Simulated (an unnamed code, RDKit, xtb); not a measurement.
**Isomers of C7H7FSi, a sample narrowed down**

Which of a sample of isomers of C7H7FSi is the most stable in the gas at 298.15 K, and what are its properties? The sample is small against all isomers, and the most stable one of this formula need not be in it.

Plan: many cheap relaxations first (GFN2-xTB), then density-functional screening, relaxation at PBE0-D3(BJ)/def2-SVP, vibrations (at GFN2-xTB) and a final energy. The numbers are computed, not measured.

## Step 1: Candidates

Isomers were taken from a list of plausible structures; this is a sample, not all of them. That gives 9 candidates.

| label | SMILES | spin |
| --- | --- | --- |
| c040 | C#C[Si@@H]1C/C(=C/F)C1=C | singlet |
| c215 | C#C/C=C\[C@H](F)C#C[SiH3] | singlet |
| c386 | C#C[C@@H]1[SiH2]/C(=C\F)C1=C | singlet |
| c408 | F[SiH2]c1ccc2c(c1)C2 | singlet |
| c434 | C#C/C=C\[Si@H](F)C#CC | singlet |
| c560 | Fc1c([SiH3])ccc2c1C2 | singlet |
| c612 | C#CC1=C(F)[SiH2]C=C1C | singlet |
| c765 | C=CC#CC#CC[SiH2]F | singlet |
| c774 | C#CC#CC[Si@@H]1C[C@H]1F | singlet |

Candidates are built by distance geometry, with a force field where one applies, in up to four conformers (letters a to d).

## Step 2: Search with GFN2-xTB

All 16 starts are relaxed the same way. One of them, c612a (taken from a list of plausible isomers, embedded by distance geometry and MMFF94), in full:

Input file start.xyz:

```xyz
16
c612a
C     -3.310917    -1.016523    -2.052797
C     -2.261280    -0.429398    -1.902083
C     -1.029440     0.213805    -1.722113
C     -0.846701     1.497192    -2.006781
C      1.254133     0.359890    -0.961592
C      0.146165    -0.426937    -1.060382
C      0.063066    -1.855790    -0.633443
F     -1.782878     2.285786    -2.635773
Si     0.826536     2.095056    -1.647283
H     -4.232485    -1.527828    -2.189476
H      0.946270     3.083469    -0.595594
H      1.695415     2.384064    -2.855597
H      2.177945     0.103058    -0.560126
H      1.035603    -2.190503    -0.190479
H     -0.113965    -2.487328    -1.471016
H     -0.671968    -2.021087     0.160894
```

Run with:

```console
$ xtb start.xyz --gfn 2 --opt
```

Output (excerpt; [...] marks lines left out):

```text
* xtb version 6.7.1
[...]
          :  # basis functions                  49          :
[...]
          :  # electrons                        46          :
[...]
          :  Hamiltonian                  GFN2-xTB          :
[...]
          :  net charge                          0          :
          :  unpaired electrons                  0          :
[...]
   *** convergence criteria satisfied after 14 iterations ***
[...]
   *** GEOMETRY OPTIMIZATION CONVERGED AFTER 9 ITERATIONS ***
[...]
   *** convergence criteria satisfied after 3 iterations ***
[...]
         ::                     SUMMARY                     ::
         :::::::::::::::::::::::::::::::::::::::::::::::::::::
         :: total energy             -24.896279627990 Eh    ::
         :: gradient norm              0.000895927011 Eh/a0 ::
         :: HOMO-LUMO gap              2.574681135649 eV    ::
         ::.................................................::
         :: SCC energy               -25.310259612901 Eh    ::
         :: -> isotropic ES            0.026486879480 Eh    ::
         :: -> anisotropic ES          0.002416764430 Eh    ::
         :: -> anisotropic XC          0.012759513331 Eh    ::
         :: -> dispersion             -0.013502331662 Eh    ::
         :: repulsion energy           0.413979984911 Eh    ::
         :: add. restraining           0.000000000000 Eh    ::
         :: total charge              -0.000000000000 e     ::
         :::::::::::::::::::::::::::::::::::::::::::::::::::::
[...]
        23        2.0000           -0.3709731             -10.0947 (HOMO)
        24                         -0.2763554              -7.5200 (LUMO)
[...]
     #   Z          covCN         q      C6AA      α(0)
     1   6          1.909    -0.098    33.820     9.392
     2   6          1.973    -0.009    31.297     9.034
     3   6          3.035    -0.001    28.019     8.682
     4   6          2.674     0.035    27.189     8.532
     5   6          2.807    -0.169    32.387     9.324
     6   6          3.052     0.014    27.648     8.623
     7   6          3.756    -0.104    22.546     6.770
     8   9          0.786    -0.227    11.521     4.009
     9  14          3.752     0.443    98.368    18.982
    10   1          0.928     0.075     2.029     2.227
    11   1          0.919    -0.067     4.533     3.330
    12   1          0.919    -0.067     4.534     3.330
    13   1          0.926     0.028     2.613     2.528
    14   1          0.925     0.042     2.416     2.431
[...]
molecular dipole:
                 x           y           z       tot (Debye)
 q only:        0.913      -0.222       0.381
   full:        0.694      -0.477       0.390       2.360
molecular quadrupole (traceless):
[...]
          | TOTAL ENERGY              -24.896279627990 Eh   |
          | GRADIENT NORM               0.000895927011 Eh/α |
          | HOMO-LUMO GAP               2.574681135649 eV   |
           -------------------------------------------------
[...]
```

## Step 3: What the search left

16 of the 16 relaxations converged; 2 ended on a minimum already found. 14 distinct structures remain:

| label | start | SMILES after | spin | energy (kcal/mol) |
| --- | --- | --- | --- | --- |
| c408b | drawn | F[SiH2]c1ccc2c(c1)C2 | singlet | 0.0 |
| c765a | drawn | C=CC#CC#CC[SiH2]F | singlet | 31.5 |
| c765b | drawn | C=CC#CC#CC[SiH2]F | singlet | 32.1 |
| c560a | drawn | Fc1c([SiH3])ccc2c1C2 | singlet | 37.7 |
| c434a | drawn | C#C/C=C\[Si@H](F)C#CC | singlet | 43.8 |
| c434b | drawn | C#C/C=C\[Si@H](F)C#CC | singlet | 45.0 |
| c612a | drawn | C#CC1=C(F)[SiH2]C=C1C | singlet | 52.8 |
| c386a | drawn | C#C[C@@H]1[SiH2]/C(=C\F)C1=C | singlet | 70.0 |
| c040a | drawn | C#C[Si@@H]1C/C(=C/F)C1=C | singlet | 79.0 |
| c215a | drawn | C#C/C=C\[C@H](F)C#C[SiH3] | singlet | 81.5 |
| c215b | drawn | C#C/C=C\[C@H](F)C#C[SiH3] | singlet | 83.7 |
| c774a | drawn | C#CC#CC[Si@@H]1C[C@H]1F | singlet | 102.5 |
| c774c | drawn | C#CC#CC[Si@@H]1C[C@H]1F | singlet | 102.6 |
| c774b | drawn | C#CC#CC[Si@@H]1C[C@H]1F | singlet | 102.9 |

## Step 4: Single points on the low minima

A choice of the minima (the low ones first, few conformers of a pattern, up to a cap) and the lowest that fell apart get a single point at r2SCAN-D4/def2-SVP on the tight-binding geometry, and one at HF/STO-3G for comparison. The lowest singlets are also tried as triplets at the same geometry (label ending in t). The first, c408b:

Input file input.yaml:

```yaml
basis:
  gaussian: {orbitals: def2-SVP}
crystal:
  periodic: [false, false, false]
  atoms:
    - symbol: C
      position_ang: [-0.819661, 0.170689, -1.025514]
    - symbol: C
      position_ang: [-0.247557, 0.695835, -2.179201]
    - symbol: C
      position_ang: [0.900578, 1.514212, -2.185699]
    - symbol: C
      position_ang: [1.392319, 1.737826, -0.943406]
    - symbol: C
      position_ang: [0.838262, 1.224685, 0.213658]
    - symbol: C
      position_ang: [-0.259924, 0.438227, 0.253167]
    - symbol: C
      position_ang: [2.053021, 2.076866, 0.345526]
    - symbol: F
      position_ang: [-2.759080, -1.039331, -2.685728]
    - symbol: Si
      position_ang: [-2.354592, -0.909690, -1.129851]
    - symbol: H
      position_ang: [-2.109076, -2.280221, -0.699174]
    - symbol: H
      position_ang: [-3.516908, -0.297859, -0.498290]
    - symbol: H
      position_ang: [-0.709181, 0.464019, -3.127933]
    - symbol: H
      position_ang: [1.312302, 1.901450, -3.106084]
    - symbol: H
      position_ang: [-0.705907, 0.028768, 1.147939]
    - symbol: H
      position_ang: [2.999777, 1.607277, 0.589114]
    - symbol: H
      position_ang: [1.948696, 3.081871, 0.739765]
total_charge: 0
hamiltonian: {xc: {name: r2SCAN}, dispersion: d4}
scf: {lower_state_search: off}
```

Run with:

```console
$ dft run input.yaml --threads 4 --pin off --max-ram 7830MiB --events-out events.jsonl --progress --plain --runs-dir runs
```

Output (excerpt; [...] marks lines left out):

```text
Warning: RAYON_NUM_THREADS=4 ignored (pool sized by the plan → 4); use --threads N
Functional definition: r2SCAN
  name "r2SCAN"
[...]
1856 factors; their error is unknown
[...]
mean field -17950.15189469 eV, -659.6559150800 hartree, gradient 9.1e-6 eV, S^2 0.000000; 0 other end points of the search recorded, 0 dependent functions left out
reference -17950.15190692 eV, -659.6559155294 hartree; 36, 36 occupied and 129, 129 virtual orbitals, 1856 factors
Total energy: -17950.27788313 eV, -659.6605450697 hartree
Checks for a lower state left out: stability, starts, cluster_reference, orbital_swaps, neighbouring_geometries, increment
```

Wall time 2.5 s (4 threads of Arm Neoverse V2, shared host); peak memory 0.24 GiB.

Relative energies in kcal/mol, each column from its lowest structure that stays in one piece:

| label | SMILES | spin | GFN2-xTB | HF/STO-3G | r2SCAN-D4/def2-SVP |
| --- | --- | --- | --- | --- | --- |
| c408b | F[SiH2]c1ccc2c(c1)C2 | singlet | 0.0 | 0.0 | 0.0 |
| c765a | C=CC#CC#CC[SiH2]F | singlet | 31.5 | 32.5 | 33.4 |
| c765b | C=CC#CC#CC[SiH2]F | singlet | 32.1 | 32.7 | 34.1 |
| c560a | Fc1c([SiH3])ccc2c1C2 | singlet | 37.7 | 8.9 | 37.6 |
| c408bt | F[SiH2]c1ccc2c(c1)C2 | triplet | – | – | 88.9 |
| c765at | C=CC#CC#CC[SiH2]F | triplet | – | – | 97.3 |

## Step 5: Third filter: density-functional geometries

3 candidates are relaxed at PBE0-D3(BJ)/def2-SVP (chosen among the lowest in one piece, one conformer a pattern). The first, c408b:

Changes to input.yaml since step 4:

```diff
@@ -1,3 +1 @@
-basis:
-  gaussian: {orbitals: def2-SVP}
 crystal:
@@ -37,4 +35,6 @@
       position_ang: [1.948696, 3.081871, 0.739765]
-total_charge: 0
-hamiltonian: {xc: {name: r2SCAN}, dispersion: d4}
+basis:
+  gaussian: {orbitals: def2-SVP}
+hamiltonian: {xc: pbe0, dispersion: d3bj}
 scf: {lower_state_search: off}
+relax: {f_tol: 0.006}
```

Run with:

```console
$ dft run input.yaml --threads 4 --pin off --max-ram 7830MiB --events-out events.jsonl --progress --plain --runs-dir runs
```

Output (excerpt; [...] marks lines left out):

```text
Warning: RAYON_NUM_THREADS=4 ignored (pool sized by the plan → 4); use --threads N
[...]
Functional definition: PBE0
  name "PBE0"
[...]
1862 factors; integrals over basis functions are off by at most 5.1e-4 eV
[...]
mean field -17941.80008994 eV, -659.3489919163 hartree, gradient 2.7e-6 eV, S^2 0.000000; 0 other end points of the search recorded, 0 dependent functions left out
[...]
reference -17941.80012202 eV, -659.3489930952 hartree; 36, 36 occupied and 129, 129 virtual orbitals, 1862 factors
relax step   1: F+E_penalty+E_count = -17942.21323445 eV  Δ(F+E_penalty+E_count) = +0.000e0 eV  max|allowed force component| = 1.637e0 eV/Å  Δτ_max = 0.0000 Å  (16 SCF iters, accepted)
[...]
relax step   6: F+E_penalty+E_count = -17942.33932630 eV  Δ(F+E_penalty+E_count) = -1.115e-5 eV  max|allowed force component| = 7.725e-3 eV/Å  Δτ_max = 0.0021 Å  (13 SCF iters, accepted)
[...]
Atom 7 at    -2.726768    -1.010554    -2.752162 Å, force    -0.000819    -0.000768     0.000420 eV/Å
Atom 8 at    -2.355790    -0.907086    -1.167468 Å, force    -0.000040     0.000182    -0.000301 eV/Å
Atom 9 at    -2.120297    -2.289335    -0.660850 Å, force    -0.000179    -0.000601    -0.000093 eV/Å
Atom 10 at    -3.526515    -0.313071    -0.460878 Å, force    -0.000715    -0.000030     0.000161 eV/Å
Atom 11 at    -0.735231     0.448769    -3.151778 Å, force    -0.003208    -0.001966    -0.003616 eV/Å
Atom 12 at     1.306740     1.898597    -3.116653 Å, force     0.001079     0.000757    -0.000919 eV/Å
Atom 13 at    -0.703481     0.029808     1.173195 Å, force     0.001443     0.001185    -0.001267 eV/Å
Atom 14 at     3.030325     1.615617     0.602784 Å, force     0.000046     0.000250    -0.000235 eV/Å
Atom 15 at     1.970257     3.105358     0.754746 Å, force    -0.000149     0.000046     0.000288 eV/Å
Dipole moment:     0.247804     0.149659     0.263268 e Å
Checks for a lower state left out: stability, starts, cluster_reference, orbital_swaps, neighbouring_geometries, increment
```

Run time: 21 s. Hardware: 4 threads of Arm Neoverse V2, shared host; peak memory 0.48 GiB.

Energy change by step (eV): 0.0000, -0.1123, -0.1250, -0.1260, -0.1261, -0.1261, -0.1261.

After the run. Some bond lengths: C1–C2 1.408 Å, C2–C3 1.410 Å, C3–C4 1.377 Å, C4–C5 1.353 Å, C1–C6 1.419 Å, C5–C6 1.375 Å, C4–C7 1.492 Å, C5–C7 1.493 Å, C1–Si9 1.865 Å, F8–Si9 1.631 Å, Si9–H10 1.491 Å, Si9–H11 1.491 Å, C2–H12 1.094 Å, C3–H13 1.093 Å, C6–H14 1.095 Å, C7–H15 1.100 Å. Some angles: C1–C2–C3 122.9°, C2–C1–C6 121.0°, C2–C1–Si9 118.6°, C6–C1–Si9 120.4°, C2–C3–C4 113.4°, C3–C4–C5 124.3°, C3–C4–C7 172.6°, C5–C4–C7 63.1°, C4–C5–C6 124.3°, C4–C5–C7 63.0°.

## Step 6: After refinement

| label | spin | r2SCAN-D4/def2-SVP (kcal/mol) | PBE0-D3(BJ)/def2-SVP, relaxed (kcal/mol) | time |
| --- | --- | --- | --- | --- |
| c408b | singlet | 0.0 | 0.0 | 21 s |
| c560a | singlet | 37.6 | 37.9 | 20 s |
| c765a | singlet | 33.4 | 37.9 | 2.5 min |

c408b: Some bond lengths: C1–C2 1.408 Å, C2–C3 1.410 Å, C3–C4 1.377 Å, C4–C5 1.353 Å, C1–C6 1.419 Å, C5–C6 1.375 Å, C4–C7 1.492 Å, C5–C7 1.493 Å, C1–Si9 1.865 Å, F8–Si9 1.631 Å, Si9–H10 1.491 Å, Si9–H11 1.491 Å, C2–H12 1.094 Å, C3–H13 1.093 Å, C6–H14 1.095 Å, C7–H15 1.100 Å. Some angles: C1–C2–C3 122.9°, C2–C1–C6 121.0°, C2–C1–Si9 118.6°, C6–C1–Si9 120.4°, C2–C3–C4 113.4°, C3–C4–C5 124.3°, C3–C4–C7 172.6°, C5–C4–C7 63.1°, C4–C5–C6 124.3°, C4–C5–C7 63.0°.

c560a: Some bond lengths: C1–C2 1.411 Å, C2–C3 1.407 Å, C3–C4 1.410 Å, C4–C5 1.376 Å, C1–C6 1.367 Å, C5–C6 1.355 Å, C5–C7 1.487 Å, C6–C7 1.495 Å, C1–F8 1.334 Å, C2–Si9 1.881 Å, Si9–H10 1.493 Å, Si9–H11 1.494 Å, Si9–H12 1.493 Å, C3–H13 1.094 Å, C4–H14 1.092 Å, C7–H15 1.100 Å. Some angles: C1–C2–C3 119.4°, C1–C2–Si9 119.3°, C3–C2–Si9 121.3°, C2–C1–C6 117.3°, C2–C1–F8 118.7°, C6–C1–F8 124.0°, C2–C3–C4 123.0°, C3–C4–C5 113.3°, C4–C5–C6 125.6°, C4–C5–C7 171.2°.

c765a: Bond lengths: C1–C2 1.343 Å, C2–C3 1.416 Å, C3–C4 1.223 Å, C4–C5 1.366 Å, C5–C6 1.222 Å, C6–C7 1.444 Å, C7–Si9 1.888 Å, F8–Si9 1.628 Å, C1–H10 1.093 Å, C1–H11 1.092 Å, C2–H12 1.097 Å, C7–H13 1.104 Å, C7–H14 1.104 Å, Si9–H15 1.486 Å, Si9–H16 1.486 Å. Some angles: C1–C2–C3 124.7°, C2–C3–C4 178.5°, C3–C4–C5 179.7°, C4–C5–C6 179.1°, C5–C6–C7 175.9°, C6–C7–Si9 108.3°, C7–Si9–F8 107.9°, C1–C2–H12 119.4°, C3–C2–H12 115.9°, C2–C1–H10 121.5°.

## Step 7: Harmonic analysis of the finalists

The lowest few in one piece go on as finalists. In this search the thermal terms come from GFN2-xTB at its own nearest minimum. The first, c408b:

Input file start.xyz:

```xyz
16
c408b
C     -0.833918     0.160897    -1.020198
C     -0.262927     0.687234    -2.194766
C      0.886135     1.504429    -2.188311
C      1.387212     1.732241    -0.926513
C      0.849063     1.233210     0.210099
C     -0.268626     0.433316     0.252751
C      2.066889     2.085193     0.354292
F     -2.726768    -1.010554    -2.752162
Si    -2.355790    -0.907086    -1.167468
H     -2.120297    -2.289335    -0.660850
H     -3.526515    -0.313071    -0.460878
H     -0.735231     0.448769    -3.151778
H      1.306740     1.898597    -3.116653
H     -0.703481     0.029808     1.173195
H      3.030325     1.615617     0.602784
H      1.970257     3.105358     0.754746
```

Run with:

```console
$ xtb start.xyz --gfn 2 --ohess tight
```

Output (excerpt; [...] marks lines left out):

```text
* xtb version 6.7.1
[...]
          :  # basis functions                  49          :
[...]
          :  # electrons                        46          :
[...]
          :  Hamiltonian                  GFN2-xTB          :
[...]
          :  net charge                          0          :
          :  unpaired electrons                  0          :
[...]
   *** convergence criteria satisfied after 14 iterations ***
[...]
   *** GEOMETRY OPTIMIZATION CONVERGED AFTER 7 ITERATIONS ***
[...]
   *** convergence criteria satisfied after 3 iterations ***
[...]
         ::                     SUMMARY                     ::
         :::::::::::::::::::::::::::::::::::::::::::::::::::::
         :: total energy             -24.980356517867 Eh    ::
         :: gradient norm              0.000117603700 Eh/a0 ::
         :: HOMO-LUMO gap              3.976309261137 eV    ::
         ::.................................................::
         :: SCC energy               -25.360549662964 Eh    ::
         :: -> isotropic ES            0.027169735858 Eh    ::
         :: -> anisotropic ES          0.001922743228 Eh    ::
         :: -> anisotropic XC          0.010617957737 Eh    ::
         :: -> dispersion             -0.013511314870 Eh    ::
         :: repulsion energy           0.380193145097 Eh    ::
         :: add. restraining           0.000000000000 Eh    ::
         :: total charge              -0.000000000000 e     ::
         :::::::::::::::::::::::::::::::::::::::::::::::::::::
[...]
        23        2.0000           -0.3860336             -10.5045 (HOMO)
        24                         -0.2399070              -6.5282 (LUMO)
[...]
molecular dipole:
                 x           y           z       tot (Debye)
 q only:        0.199       0.079       0.618
   full:        0.420       0.230       0.678       2.109
molecular quadrupole (traceless):
[...]
          | TOTAL ENERGY              -24.980356517869 Eh   |
          | TOTAL ENTHALPY            -24.859463275459 Eh   |
          | TOTAL FREE ENERGY         -24.903179731321 Eh   |
          | GRADIENT NORM               0.000117401743 Eh/α |
[...]
```

## Step 8: Thermal terms of the finalists

As xtb prints them, at 298.15 K, with its own treatment of low modes:

| label | SMILES | spin | lowest mode (cm⁻¹) | zero-point (kcal/mol) | G − E (kcal/mol) |
| --- | --- | --- | --- | --- | --- |
| c408b | F[SiH2]c1ccc2c(c1)C2 | singlet | 32 | 69.7 | 48.4 |
| c560a | Fc1c([SiH3])ccc2c1C2 | singlet | 80 | 67.7 | 46.4 |
| c765a | C=CC#CC#CC[SiH2]F | singlet | 13 | 66.4 | 42.4 |

## Step 9: The final energy

Single points at CCSD(T)/def2-SVP + MP2/def2-TZVPP - MP2/def2-SVP on the refined geometries decide the order.

c408b, CCSD(T)/def2-SVP:

Input file input.yaml:

```yaml
crystal:
  periodic: [false, false, false]
  atoms:
    - symbol: C
      position_ang: [-0.833918, 0.160897, -1.020198]
    - symbol: C
      position_ang: [-0.262927, 0.687234, -2.194766]
    - symbol: C
      position_ang: [0.886135, 1.504429, -2.188311]
    - symbol: C
      position_ang: [1.387212, 1.732241, -0.926513]
    - symbol: C
      position_ang: [0.849063, 1.233210, 0.210099]
    - symbol: C
      position_ang: [-0.268626, 0.433316, 0.252751]
    - symbol: C
      position_ang: [2.066889, 2.085193, 0.354292]
    - symbol: F
      position_ang: [-2.726768, -1.010554, -2.752162]
    - symbol: Si
      position_ang: [-2.355790, -0.907086, -1.167468]
    - symbol: H
      position_ang: [-2.120297, -2.289335, -0.660850]
    - symbol: H
      position_ang: [-3.526515, -0.313071, -0.460878]
    - symbol: H
      position_ang: [-0.735231, 0.448769, -3.151778]
    - symbol: H
      position_ang: [1.306740, 1.898597, -3.116653]
    - symbol: H
      position_ang: [-0.703481, 0.029808, 1.173195]
    - symbol: H
      position_ang: [3.030325, 1.615617, 0.602784]
    - symbol: H
      position_ang: [1.970257, 3.105358, 0.754746]
basis:
  gaussian:
    orbitals: def2-SVP
total_charge: 0
correlation:
  method: ccsd_t
  frozen_orbitals: {C: 1, F: 1, H: 0, Si: 5}
```

Run with:

```console
$ dft run input.yaml --threads 4 --pin off --max-ram 7830MiB --events-out events.jsonl --progress --plain --runs-dir runs
```

Output (excerpt; [...] marks lines left out):

```text
Warning: RAYON_NUM_THREADS=4 ignored (pool sized by the plan → 4); use --threads N
Functional definition: HF
  name "HF"
[...]
1677 factors; integrals over basis functions are off by at most 1.4e-3 eV
[...]
mean field -17880.92495530 eV, -657.1118719809 hartree, gradient 1.5e-6 eV, S^2 0.000000; 0 other end points of the search recorded, 0 dependent functions left out; unrestricted orbitals would lower it
13 core orbitals not correlated: weight in the atoms' cores, before any rotation towards them, 1.000 or more for the frozen orbitals, at most 0.000 for the correlated occupied ones
reference -17880.92495530 eV, -657.1118719809 hartree; 23, 23 occupied and 129, 129 virtual orbitals, 1677 factors
second order -32.45539094 eV of doubles, -0.00000000 eV of singles
cycle   1  -32.63605873 eV  change   -1.8e-1 eV  update   1.4e-1
[...]
cycle   9  -33.79287404 eV  change   -1.3e-5 eV  update   4.6e-5
perturbative correction -1.37404792 eV, -0.0504953296 hartree
Total energy: -17916.09187726 eV, -658.4042325259 hartree
```

Wall time 57 s (4 threads of Arm Neoverse V2, shared host); peak memory 1.9 GiB.

(Part 1 of 2 ends here.)
